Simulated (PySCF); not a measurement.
# C3H5AlF2: core binding energies at several levels of theory

How much do the core binding energies of C3H5AlF2 (`C=C[CH2][Al]([F])[F]`) depend on the level of theory, and what does each level cost?

The runs use PySCF 2.14.0, with density-fitted response routines of our own; the level of theory stands in each step. All values are computed, except where a source is named. Atoms are numbered from 0 throughout.

### 1 Starting geometry

11 atoms, charge 0, multiplicity 1; geometry from: GFN2-xTB. The atoms were then displaced at random by about 0.01 Å, so the start is not that level's minimum.

Bonds of the start (Å): C0–C1 1.30, C1–C2 1.48, C2–Al3 2.03, Al3–F4 1.62, Al3–F5 1.66, C0–H6 1.09, C0–H7 1.09, C1–H8 1.06, C2–H9 1.08, C2–H10 1.10.

### 2 Geometry optimisation at PBE0-D3(BJ)/def2-SVP

What the job is given:

```
{"job": {"xc": "PBE0", "basis": "def2-SVP", "d3": "d3bj", "grid": 1, "shake": 0.01, "kind": "geom"}, "charge": 0, "multiplicity": 1}
C     -1.497320     0.208520     0.728170
C     -0.968270    -0.372630    -0.311040
C      0.484870    -0.630590    -0.433190
Al     1.530630     0.557320     0.833440
F      2.782280    -0.039600     1.677600
F      1.206170     2.174720     1.015600
H     -2.568410     0.382370     0.826310
H     -0.873450     0.615290     1.526670
H     -1.577900    -0.719070    -1.108730
H      0.812420    -0.527330    -1.458920
H      0.707100    -1.674820    -0.151900
```

Command:

```
$ OMP_NUM_THREADS=1 python probes_run.py task.json out
```

One launch serves the whole session: the jobs run in the order shown.

The log of the run:

```text
step   0  E = -558.80357577  max force = 0.028279
step   1  E = -558.80971161  max force = 0.005987
step   2  E = -558.80996335  max force = 0.002688
step   3  E = -558.80993137  max force = 0.003361
step   4  E = -558.81002545  max force = 0.001338
step   5  E = -558.81008826  max force = 0.000682
step   6  E = -558.81019253  max force = 0.001366
step   7  E = -558.81033259  max force = 0.002024
step   8  E = -558.81054595  max force = 0.001678
step   9  E = -558.81080842  max force = 0.001681
step  10  E = -558.81093977  max force = 0.001823
step  11  E = -558.81095830  max force = 0.000786
step  12  E = -558.81096956  max force = 0.000309
optimisation converged
```

It took 65 s on 1 thread of Arm Neoverse V1, shared host; peak memory 0.47 GiB.

The steps of the relaxation:

| step | energy from step 0 (eV) | largest force component (eV/Å) |
| --- | --- | --- |
| 0 | 0.0000 | 1.4542 |
| 1 | -0.1670 | 0.3079 |
| 2 | -0.1738 | 0.1382 |
| 3 | -0.1729 | 0.1728 |
| 4 | -0.1755 | 0.0688 |
| 5 | -0.1772 | 0.0351 |
| 6 | -0.1801 | 0.0702 |
| 7 | -0.1839 | 0.1041 |
| 8 | -0.1897 | 0.0863 |
| 9 | -0.1968 | 0.0864 |
| 10 | -0.2004 | 0.0937 |
| 11 | -0.2009 | 0.0404 |
| 12 | -0.2012 | 0.0159 |

Distances of close pairs at the start and the end, largest changes first:

| bond | before (Å) | after (Å) | change (Å) |
| --- | --- | --- | --- |
| C2–Al3 | 2.027 | 1.940 | -0.087 |
| C1–H8 | 1.062 | 1.099 | +0.036 |
| Al3–F4 | 1.623 | 1.659 | +0.035 |
| C0–C1 | 1.303 | 1.335 | +0.032 |
| C2–H9 | 1.082 | 1.107 | +0.026 |
| C1–C2 | 1.481 | 1.502 | +0.021 |
| C0–H7 | 1.092 | 1.097 | +0.005 |
| C0–H6 | 1.090 | 1.093 | +0.004 |

The next job starts from the end point, and lists it.

| at the end point | value |
| --- | --- |
| point group (found at 0.08 Å tolerance) | C1 |
| rotational constants (GHz, main isotopes) | 4.547, 1.817, 1.430 |
| dipole moment (D) | 2.35 |

### 3 Core holes by ΔSCF: SCAN, X2C

What the job is given:

```
{"job": {"kind": "xps"}, "charge": 0, "multiplicity": 1}
C     -1.625646     0.151079     0.605605
C     -0.878985    -0.635375    -0.173248
C      0.606758    -0.532707    -0.368791
Al     1.494940     0.699155     0.838808
F      2.876272     0.264935     1.648264
F      0.942189     2.238693     1.127076
H     -2.705783     0.006599     0.690895
H     -1.197062     0.988728     1.169885
H     -1.382840    -1.436279    -0.731288
H      0.832723    -0.246266    -1.414198
H      1.078972    -1.524316    -0.248632
```

With the program's defaults for keys left out, this is: delta-SCF UKS SCAN, pcX-2 on the ionised atom, pcseg-1 elsewhere, spin-free X2C.

The log of the run:

```text
ground state, core basis on atom 0 (C), 144 functions
  cycle   1  E = -559.86174737  |g| = 8.93e-01
  cycle   2  E = -559.54520187  |g| = 1.65e+00
  cycle   3  E = -560.00947618  |g| = 1.76e-01
  cycle   4  E = -560.01660773  |g| = 4.10e-02
  cycle   5  E = -560.01701413  |g| = 1.36e-02
  cycle   6  E = -560.01704153  |g| = 8.23e-03
  cycle   7  E = -560.01705750  |g| = 1.70e-03
  cycle   8  E = -560.01706006  |g| = 4.40e-04
  E(ground) = -560.04432377 Eh
hole in C 1s of atom 0
  cycle   1  E = -548.76668352  |g| = 1.50e+00
  cycle   2  E = -548.03208240  |g| = 1.83e+00
  cycle   3  E = -549.26067362  |g| = 4.12e-01
  cycle   4  E = -549.31440574  |g| = 2.24e-01
  cycle   5  E = -549.34048724  |g| = 5.23e-02
  cycle   6  E = -549.34179309  |g| = 1.76e-02
  cycle   7  E = -549.34192740  |g| = 1.04e-02
  cycle   8  E = -549.34198969  |g| = 3.40e-03
  cycle   9  E = -549.34199931  |g| = 2.79e-03
  cycle  10  E = -549.34200775  |g| = 1.22e-03
  cycle  11  E = -549.34200875  |g| = 3.65e-04
  E(ion) = -549.36852991 Eh   <S^2> = 0.7868   hole on atom = 1.000   binding energy = 290.503 eV
ground state, core basis on atom 1 (C), 144 functions
  cycle   1  E = -560.01726953  |g| = 6.27e-02
  cycle   2  E = -560.01643734  |g| = 6.35e-02
  cycle   3  E = -560.01710789  |g| = 3.86e-02
  cycle   4  E = -560.01750618  |g| = 6.87e-03
  cycle   5  E = -560.01751778  |g| = 7.67e-04
  cycle   6  E = -560.01751745  |g| = 3.74e-04
  E(ground) = -560.04473591 Eh
hole in C 1s of atom 1
  cycle   1  E = -548.74663433  |g| = 1.51e+00
  cycle   2  E = -547.91438104  |g| = 1.92e+00
  cycle   3  E = -549.20703517  |g| = 4.99e-01
  cycle   4  E = -549.27406049  |g| = 2.97e-01
  cycle   5  E = -549.31977243  |g| = 6.58e-02
  cycle   6  E = -549.32176965  |g| = 2.32e-02
  cycle   7  E = -549.32205321  |g| = 1.34e-02
  cycle   8  E = -549.32220722  |g| = 7.25e-03
  cycle   9  E = -549.32228359  |g| = 4.76e-03
  cycle  10  E = -549.32234274  |g| = 3.05e-03
  cycle  11  E = -549.32236862  |g| = 2.14e-03
  cycle  12  E = -549.32237532  |g| = 1.33e-03
  cycle  13  E = -549.32237838  |g| = 4.15e-04
  E(ion) = -549.34873798 Eh   <S^2> = 0.8274   hole on atom = 1.000   binding energy = 291.053 eV
ground state, core basis on atom 2 (C), 144 functions
  cycle   1  E = -560.01737604  |g| = 5.91e-02
  cycle   2  E = -560.01717976  |g| = 3.42e-02
  cycle   3  E = -560.01711944  |g| = 3.68e-02
  cycle   4  E = -560.01747259  |g| = 8.13e-03
  cycle   5  E = -560.01748920  |g| = 6.49e-04
  cycle   6  E = -560.01748840  |g| = 2.52e-04
  E(ground) = -560.04446009 Eh
hole in C 1s of atom 2
  cycle   1  E = -548.76163375  |g| = 1.51e+00
  cycle   2  E = -548.03318832  |g| = 1.85e+00
  cycle   3  E = -549.24045924  |g| = 4.52e-01
  cycle   4  E = -549.26742707  |g| = 3.63e-01
  cycle   5  E = -549.33409488  |g| = 5.57e-02
  cycle   6  E = -549.33528368  |g| = 2.41e-02
  cycle   7  E = -549.33552310  |g| = 1.11e-02
  cycle   8  E = -549.33556165  |g| = 5.29e-03
  cycle   9  E = -549.33557794  |g| = 1.35e-03
  cycle  10  E = -549.33558113  |g| = 9.16e-04
  cycle  11  E = -549.33558435  |g| = 6.86e-04
  cycle  12  E = -549.33558712  |g| = 6.53e-04
  cycle  13  E = -549.33558896  |g| = 4.64e-04
  E(ion) = -549.36153674 Eh   <S^2> = 0.7690   hole on atom = 1.000   binding energy = 290.697 eV
ground state, core basis on atom 3 (Al), 155 functions
  cycle   1  E = -560.09935869  |g| = 2.45e-01
  cycle   2  E = -560.09957608  |g| = 5.25e-02
  cycle   3  E = -560.09954609  |g| = 4.36e-02
  cycle   4  E = -560.09977050  |g| = 1.87e-02
  cycle   5  E = -560.09984168  |g| = 2.57e-03
  cycle   6  E = -560.09984296  |g| = 5.25e-04
  cycle   7  E = -560.09984342  |g| = 1.53e-04
  E(ground) = -560.08985965 Eh
hole in Al 1s of atom 3
  cycle   1  E = -501.48167203  |g| = 3.97e+00
  cycle   2  E = -500.49668665  |g| = 2.29e+00
  cycle   3  E = -498.21101174  |g| = 1.98e+00
  cycle   4  E = -502.07292337  |g| = 1.00e+00
  cycle   5  E = -502.44108760  |g| = 1.56e-01
  cycle   6  E = -502.44841572  |g| = 8.11e-02
  cycle   7  E = -502.45072721  |g| = 3.94e-02
  cycle   8  E = -502.45123324  |g| = 2.31e-02
  cycle   9  E = -502.45148611  |g| = 4.97e-03
  cycle  10  E = -502.45149750  |g| = 2.29e-03
  cycle  11  E = -502.45149895  |g| = 8.78e-04
  cycle  12  E = -502.45149962  |g| = 5.12e-04
  cycle  13  E = -502.45149842  |g| = 1.09e-04
  E(ion) = -502.44626381 Eh   <S^2> = 0.7518   hole on atom = 1.000   binding energy = 1568.562 eV
hole in Al 2p of atom 3
  cycle   1  E = -556.81721467  |g| = 1.07e+00
  cycle   2  E = -555.62875882  |g| = 1.37e+00
  cycle   3  E = -556.80997145  |g| = 6.31e-01
  cycle   4  E = -557.05107970  |g| = 1.43e-01
  cycle   5  E = -557.06628311  |g| = 7.90e-02
  cycle   6  E = -557.06900174  |g| = 3.45e-02
  cycle   7  E = -557.06938002  |g| = 1.85e-02
  cycle   8  E = -557.06953011  |g| = 5.46e-03
  cycle   9  E = -557.06954502  |g| = 1.64e-03
  cycle  10  E = -557.06954621  |g| = 8.55e-04
  cycle  11  E = -557.06954728  |g| = 2.78e-04
  E(ion) = -557.06769597 Eh   <S^2> = 0.7519   hole on atom = 1.004   binding energy = 82.237 eV
  2p3/2 = 81.802 eV   2p1/2 = 82.350 eV
ground state, core basis on atom 4 (F), 144 functions
  cycle   1  E = -560.06050733  |g| = 1.24e-01
  cycle   2  E = -560.05976704  |g| = 8.99e-02
  cycle   3  E = -560.06012750  |g| = 7.29e-02
  cycle   4  E = -560.06084244  |g| = 2.62e-03
  cycle   5  E = -560.06084407  |g| = 1.23e-03
  cycle   6  E = -560.06084487  |g| = 3.73e-04
  E(ground) = -560.09003601 Eh
hole in F 1s of atom 4
  cycle   1  E = -533.73860274  |g| = 2.58e+00
  cycle   2  E = -533.71807216  |g| = 2.09e+00
  cycle   3  E = -534.58400916  |g| = 3.30e-01
  cycle   4  E = -534.57842273  |g| = 3.08e-01
  cycle   5  E = -534.62394009  |g| = 6.00e-02
  cycle   6  E = -534.62521103  |g| = 3.23e-02
  cycle   7  E = -534.62577243  |g| = 9.42e-03
  cycle   8  E = -534.62580394  |g| = 3.81e-03
  cycle   9  E = -534.62581001  |g| = 1.10e-03
  cycle  10  E = -534.62581150  |g| = 3.74e-04
  E(ion) = -534.66210954 Eh   <S^2> = 0.7566   hole on atom = 1.000   binding energy = 691.929 eV
```

Run time: 40 s. Hardware: 1 thread of Arm Neoverse V1, shared host; peak memory 0.55 GiB.

The holes in one table. −ε is the ground-state orbital energy:

| hole | stands for | environment | ΔSCF (eV; 2p as the shell's mean) | −ε (eV) | ⟨S²⟩ |
| --- | --- | --- | --- | --- | --- |
| C1s on C0 | C0 | terminal =CH2 carbon | 290.50 | 273.8 | 0.787 |
| C1s on C1 | C1 | alkene CH | 291.05 | 274.3 | 0.827 |
| C1s on C2 | C2 | allylic sp3 CH2 bonded to Al | 290.70 | 273.9 | 0.769 |
| Al1s on Al3 | Al3 | aluminium bonded to C, 2 F | 1568.56 | 1519.0 | 0.752 |
| Al2p on Al3 | Al3 | aluminium bonded to C, 2 F | 81.98 | 71.5 | 0.752 |
| F1s on F4 | F4, F5 | fluorine bonded to Al | 691.93 | 665.8 | 0.757 |

Each hole run stands for the others of its class of like atoms.

With the spin-orbit splitting: Al3 2p3/2 81.80, 2p1/2 82.35 eV. The table gives each 2p level as the mean over the whole 2p shell (two parts 2p3/2, one part 2p1/2), which differs a little from the single hole in the log.

### 4 Core holes by ΔSCF: B3LYP, X2C

Same as in step 3 but for these lines:

```diff
@@ -1,2 +1,2 @@
-{"job": {"kind": "xps"}, "charge": 0, "multiplicity": 1}
+{"job": {"kind": "xps", "xc": "B3LYP"}, "charge": 0, "multiplicity": 1}
 C     -1.625646     0.151079     0.605605
```

Level: delta-SCF UKS B3LYP, pcX-2 on the ionised atom, pcseg-1 elsewhere, spin-free X2C.

The log of the run:

```text
ground state, core basis on atom 0 (C), 144 functions
  cycle   1  E = -560.02795226  |g| = 8.40e-01
  cycle   2  E = -559.81737031  |g| = 1.43e+00
  cycle   3  E = -560.16035480  |g| = 1.10e-01
  cycle   4  E = -560.16311800  |g| = 3.67e-02
  cycle   5  E = -560.16343576  |g| = 9.79e-03
  cycle   6  E = -560.16345608  |g| = 3.43e-03
  cycle   7  E = -560.16345793  |g| = 6.97e-04
  cycle   8  E = -560.16345911  |g| = 2.11e-04
  E(ground) = -560.16386538 Eh
hole in C 1s of atom 0
  cycle   1  E = -548.91555296  |g| = 1.51e+00
  cycle   2  E = -548.33576881  |g| = 1.77e+00
  cycle   3  E = -549.43174222  |g| = 3.31e-01
  cycle   4  E = -549.46646427  |g| = 1.72e-01
  cycle   5  E = -549.48164817  |g| = 2.94e-02
  cycle   6  E = -549.48209830  |g| = 9.35e-03
  cycle   7  E = -549.48213916  |g| = 4.26e-03
  cycle   8  E = -549.48215818  |g| = 1.64e-03
  cycle   9  E = -549.48216242  |g| = 1.11e-03
  cycle  10  E = -549.48216535  |g| = 5.10e-04
  cycle  11  E = -549.48216543  |g| = 1.33e-04
  E(ion) = -549.48247665 Eh   <S^2> = 0.7693   hole on atom = 1.000   binding energy = 290.655 eV
ground state, core basis on atom 1 (C), 144 functions
  cycle   1  E = -560.16352229  |g| = 4.34e-02
  cycle   2  E = -560.16338813  |g| = 2.83e-02
  cycle   3  E = -560.16343346  |g| = 2.47e-02
  cycle   4  E = -560.16358757  |g| = 3.07e-03
  cycle   5  E = -560.16359021  |g| = 1.99e-04
  E(ground) = -560.16400146 Eh
hole in C 1s of atom 1
  cycle   1  E = -548.89727843  |g| = 1.52e+00
  cycle   2  E = -548.20967589  |g| = 1.86e+00
  cycle   3  E = -549.38886490  |g| = 4.06e-01
  cycle   4  E = -549.43865610  |g| = 2.15e-01
  cycle   5  E = -549.46228990  |g| = 3.48e-02
  cycle   6  E = -549.46289211  |g| = 1.13e-02
  cycle   7  E = -549.46298015  |g| = 4.75e-03
  cycle   8  E = -549.46302006  |g| = 3.02e-03
  cycle   9  E = -549.46304009  |g| = 1.89e-03
  cycle  10  E = -549.46304935  |g| = 6.20e-04
  cycle  11  E = -549.46304934  |g| = 2.06e-04
  E(ion) = -549.46340852 Eh   <S^2> = 0.7786   hole on atom = 1.000   binding energy = 291.178 eV
ground state, core basis on atom 2 (C), 144 functions
  cycle   1  E = -560.16289268  |g| = 4.23e-02
  cycle   2  E = -560.16286747  |g| = 1.74e-02
  cycle   3  E = -560.16288550  |g| = 1.52e-02
  cycle   4  E = -560.16293982  |g| = 1.57e-03
  cycle   5  E = -560.16294077  |g| = 2.59e-04
  E(ground) = -560.16333535 Eh
hole in C 1s of atom 2
  cycle   1  E = -548.91018964  |g| = 1.52e+00
  cycle   2  E = -548.33596031  |g| = 1.77e+00
  cycle   3  E = -549.42538046  |g| = 3.38e-01
  cycle   4  E = -549.44696055  |g| = 2.47e-01
  cycle   5  E = -549.47588243  |g| = 3.15e-02
  cycle   6  E = -549.47630884  |g| = 1.06e-02
  cycle   7  E = -549.47636246  |g| = 3.31e-03
  cycle   8  E = -549.47636543  |g| = 1.68e-03
  cycle   9  E = -549.47636756  |g| = 5.00e-04
  E(ion) = -549.47680968 Eh   <S^2> = 0.7599   hole on atom = 1.000   binding energy = 290.795 eV
ground state, core basis on atom 3 (Al), 155 functions
  cycle   1  E = -560.21770344  |g| = 1.43e-01
  cycle   2  E = -560.21788533  |g| = 4.44e-02
  cycle   3  E = -560.21793902  |g| = 3.09e-02
  cycle   4  E = -560.21809983  |g| = 1.24e-02
  cycle   5  E = -560.21813754  |g| = 2.23e-03
  cycle   6  E = -560.21813887  |g| = 2.13e-04
  E(ground) = -560.21848936 Eh
hole in Al 1s of atom 3
  cycle   1  E = -501.62794692  |g| = 4.02e+00
  cycle   2  E = -500.79763249  |g| = 2.22e+00
  cycle   3  E = -501.75530908  |g| = 1.18e+00
  cycle   4  E = -502.58199740  |g| = 2.30e-01
  cycle   5  E = -502.60313057  |g| = 1.61e-01
  cycle   6  E = -502.61302058  |g| = 5.87e-02
  cycle   7  E = -502.61437925  |g| = 1.89e-02
  cycle   8  E = -502.61451132  |g| = 6.27e-03
  cycle   9  E = -502.61453028  |g| = 1.56e-03
  cycle  10  E = -502.61453069  |g| = 9.13e-04
  cycle  11  E = -502.61453167  |g| = 1.44e-04
  E(ion) = -502.61492034 Eh   <S^2> = 0.7516   hole on atom = 1.000   binding energy = 1567.473 eV
hole in Al 2p of atom 3
  cycle   1  E = -556.94463365  |g| = 1.08e+00
  cycle   2  E = -556.65249854  |g| = 1.03e+00
  cycle   3  E = -557.08896104  |g| = 4.21e-01
  cycle   4  E = -557.19045359  |g| = 7.85e-02
  cycle   5  E = -557.19420659  |g| = 6.24e-02
  cycle   6  E = -557.19552446  |g| = 2.01e-02
  cycle   7  E = -557.19572425  |g| = 6.07e-03
  cycle   8  E = -557.19573868  |g| = 3.70e-03
  cycle   9  E = -557.19574521  |g| = 8.58e-04
  cycle  10  E = -557.19574676  |g| = 1.86e-04
  E(ion) = -557.19613663 Eh   <S^2> = 0.7514   hole on atom = 1.003   binding energy = 82.242 eV
  2p3/2 = 81.958 eV   2p1/2 = 82.413 eV
ground state, core basis on atom 4 (F), 144 functions
  cycle   1  E = -560.21357542  |g| = 8.36e-02
  cycle   2  E = -560.21340527  |g| = 4.74e-02
  cycle   3  E = -560.21347038  |g| = 4.25e-02
  cycle   4  E = -560.21373785  |g| = 2.24e-03
  cycle   5  E = -560.21373790  |g| = 9.04e-04
  cycle   6  E = -560.21373860  |g| = 2.09e-04
  E(ground) = -560.21351345 Eh
hole in F 1s of atom 4
  cycle   1  E = -533.90023781  |g| = 2.60e+00
  cycle   2  E = -534.00207258  |g| = 2.05e+00
  cycle   3  E = -534.77717209  |g| = 2.55e-01
  cycle   4  E = -534.77666477  |g| = 2.05e-01
  cycle   5  E = -534.79589762  |g| = 2.49e-02
  cycle   6  E = -534.79613304  |g| = 1.27e-02
  cycle   7  E = -534.79621295  |g| = 2.93e-03
  cycle   8  E = -534.79621689  |g| = 7.88e-04
  cycle   9  E = -534.79621665  |g| = 2.65e-04
  E(ion) = -534.79588445 Eh   <S^2> = 0.7544   hole on atom = 1.000   binding energy = 691.649 eV
```

Run time: 50 s. Hardware: 1 thread of Arm Neoverse V1, shared host; peak memory 0.63 GiB.

The holes in one table. −ε is the ground-state orbital energy:

| hole | stands for | environment | ΔSCF (eV; 2p as the shell's mean) | −ε (eV) | ⟨S²⟩ |
| --- | --- | --- | --- | --- | --- |
| C1s on C0 | C0 | terminal =CH2 carbon | 290.66 | 277.2 | 0.769 |
| C1s on C1 | C1 | alkene CH | 291.18 | 277.7 | 0.779 |
| C1s on C2 | C2 | allylic sp3 CH2 bonded to Al | 290.80 | 277.3 | 0.760 |
| Al1s on Al3 | Al3 | aluminium bonded to C, 2 F | 1567.47 | 1528.1 | 0.752 |
| Al2p on Al3 | Al3 | aluminium bonded to C, 2 F | 82.11 | 73.7 | 0.751 |
| F1s on F4 | F4, F5 | fluorine bonded to Al | 691.65 | 671.3 | 0.754 |

Each hole run stands for the others of its class of like atoms.

With the spin-orbit splitting: Al3 2p3/2 81.96, 2p1/2 82.41 eV. The table gives each 2p level as the mean over the whole 2p shell (two parts 2p3/2, one part 2p1/2), which differs a little from the single hole in the log.

(Continued in part 2 of 4.)
